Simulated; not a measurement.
**CdInC2N2: from a guess to a relaxed structure**

The task: take a trial cell of CdInC2N2 to zero force and stress.

Method: DFT PBE, scalar-relativistic, plane waves, PAW.

1 further run of the same task is left out (it didn't finish).

### Step 1. The structure to begin with

The structure is triclinic, space group P-1 (No. 2). The conventional cell has a = 3.662 Å, b = 3.688 Å, c = 10.138 Å, α = 91.08°, β = 93.62°, γ = 117.92°. Cd (site symmetry -1) has 2 N at 2.10 Å in its first shell of neighbours. In (site symmetry -1) is surrounded by 2 C at 2.00 Å. C (site symmetry 1) has 1 N at 1.17 Å and 1 In at 2.00 Å in its first shell of neighbours. N (site symmetry 1) has 1 C at 1.17 Å in its first shell of neighbours.

As a file:

```xyz
6
Lattice="3.6624 0.0000 0.0000 -1.7270 3.2583 0.0000 -0.6404 -0.5564 10.1020" Properties=species:S:1:pos:R:3 pbc="T T T"
Cd    0.6475    1.3509    5.0510
In    0.0000    0.0000    0.0000
C     0.2459    0.5131    1.9184
C     1.0491    2.1888    8.1836
N     0.3897    0.8131    3.0401
N     0.9053    1.8888    7.0619
```

A structure generator made this guess: packed cyanide-bridged chains (P-1, No. 2). Its size is a rough estimate.

### Step 2. A first look at the guess

input.yaml

```yaml
crystal:
  lattice:
    - [3.6624341, 0.0, 0.0]
    - [-1.72695727, 3.25825589, 0.0]
    - [-0.64040701, -0.55640204, 10.10203687]
  atoms:
    - { symbol: Cd, position: [0.5, 0.5, 0.5] }
    - { symbol: In, position: [0.0, 0.0, 0.0] }
    - { symbol: C, position: [0.18990225, 0.18990225, 0.18990225] }
    - { symbol: C, position: [0.81009775, 0.81009775, 0.81009775] }
    - { symbol: "N", position: [0.30093955, 0.30093955, 0.30093955] }
    - { symbol: "N", position: [0.69906045, 0.69906045, 0.69906045] }
basis:
  ecutwfc: 420
kpoints:
  mp_grid: { grid: [6, 6, 2] }
hamiltonian:
  xc: pbe
scf:
  occupations: { method: gaussian, width: 0.1 }
  lower_state_search: "off"
output:
  forces: true
  stress: true
  eigenvalues: true
```

The run is started by

```console
> dft run input.yaml --threads 1 --pin off --max-ram 2560MiB --backend cpu --events-out ev --progress --plain --runs-dir out
```

Output, shortened:

```text
Warning: RAYON_NUM_THREADS=1 ignored (pool sized by the plan → 1); use --threads N
[...]
Pseudopotentials: kind: paw
Pseudopotential: Cd, paw, valence charge 20, recommended cutoff 420 eV (normal), Cd.paw
Pseudopotential: In, paw, valence charge 13, recommended cutoff 420 eV (normal), In.paw
Pseudopotential: C, paw, valence charge 4, recommended cutoff 420 eV (normal), C.paw
Pseudopotential: N, paw, valence charge 5, recommended cutoff 420 eV (normal), N.paw
Functional definition: PBE
[...]
Crystal: 6 atoms, lattice volume = 120.549 Å³
Basis set: ecut = 420 eV, 2355 PW (Γ), exchange–correlation on 50×50×144 points (8 copies of the dense FFT grid, shifted against one another)
[...]
SCF converged after 9 iterations
Free energy (F): -15116.737327 eV
[...]
E sigma→0 (E₀):  -15116.731824 eV
Entropy (-TS):   -0.011005 eV (-1.834 meV/atom)
Fermi energy:    5.972726 eV
[...]
--- Forces (eV/Å), atoms counted from 1 ---
  atom   1  Cd     0.00000000     0.00000000     0.00000000
  atom   2  In     0.00000000     0.00000000     0.00000000
  atom   3  C      0.02290078     0.05835417     0.99503857
  atom   4  C     -0.02290078    -0.05835417    -0.99503857
  atom   5  N      0.04557165     0.08281937    -0.02666130
  atom   6  N     -0.04557165    -0.08281937     0.02666130
[...]
--- Stress (GPa, compression-positive) ---
       -3.290103       0.257276       1.369619
        0.257276      -2.828147       2.855086
        1.369620       2.855089      18.045465
  P = ⅓ Tr σ = 3.9757 GPa (39.757 kbar)
--- Band table (eV; the first three rows and the last of 40) ---
[...]
```

Run time: 3.4 s. Hardware: 1 thread of AMD EPYC 9R45 (Zen 5), shared host; peak memory 0.51 GiB.

From the probe: pressure 4.0 GPa, largest force 1.00 eV/Å, gap on this mesh none (metal). A guess like this is first relaxed loosely on the coarse mesh.

### Step 3. Spin check on a coarse mesh

input.yaml

```yaml
crystal:
  lattice:
    - [3.6624341, 0.0, 0.0]
    - [-1.72695727, 3.25825589, 0.0]
    - [-0.64040701, -0.55640204, 10.10203687]
  atoms:
    - { symbol: Cd, position: [0.5, 0.5, 0.5] }
    - { symbol: In, position: [0.0, 0.0, 0.0] }
    - { symbol: C, position: [0.18990225, 0.18990225, 0.18990225], spin: 1.0 }
    - { symbol: C, position: [0.81009775, 0.81009775, 0.81009775], spin: 1.0 }
    - { symbol: "N", position: [0.30093955, 0.30093955, 0.30093955], spin: 1.0 }
    - { symbol: "N", position: [0.69906045, 0.69906045, 0.69906045], spin: 1.0 }
basis:
  ecutwfc: 420
kpoints:
  mp_grid: { grid: [6, 6, 2] }
hamiltonian:
  xc: pbe
scf:
  occupations: { method: gaussian, width: 0.1 }
  lower_state_search: "off"
output:
  forces: true
  stress: true
  eigenvalues: true
  populations: true
magnetization:
  spin_polarized: true
```

The run is started by

```console
> dft run input.yaml --threads 1 --pin off --max-ram 2560MiB --backend cpu --events-out ev --progress --plain --runs-dir out
```

Output, shortened:

```text
[...]
SCF converged after 18 iterations
Magnetization: -0.0000 μB (25.5000 up, 25.5000 down)
Absolute magnetization: 0.0000 μB (∫|ρ↑−ρ↓|, with the PAW one-centre terms)
Spin contamination: 0.0000 ħ² per cell (⟨S²⟩ above its minimum at these occupations)
[...]
        1.369641       2.855132      18.045582
  P = ⅓ Tr σ = 3.9757 GPa (39.757 kbar)
--- Band table (eV; the first three rows and the last of 80) ---
[...]
--- Löwdin populations: 6 sites ---
  site symbol       q [e]    m [muB]
     0     Cd     18.9554    -0.0000
     1     In     12.6459    -0.0000
     2      C      4.0470    -0.0000
     3      C      4.0470    -0.0000
     4      N      5.3714    -0.0000
     5      N      5.3714    -0.0000
  spilling = 0.011014 (of n_electrons = 51.000000)
```

Run time: 11 s. Hardware: 1 thread of AMD EPYC 9R45 (Zen 5), shared host; peak memory 0.6 GiB.

Site by site:

```csv
atom,Löwdin electrons
Cd1,18.96
In2,12.65
C3,4.05
C4,4.05
N5,5.37
N6,5.37
```

The Löwdin counts miss 0.56 of the 51 electrons, which the atomic orbitals do not span, so they are no charges.

The same cell is solved with trial moments on C and N. The largest site moment that stays is 0.00 μB and the cell's total 0.00 μB. The workflow keeps spin only above 0.25 μB on a site, so the next run goes without spin.

(Part 1 of 3 ends here.)
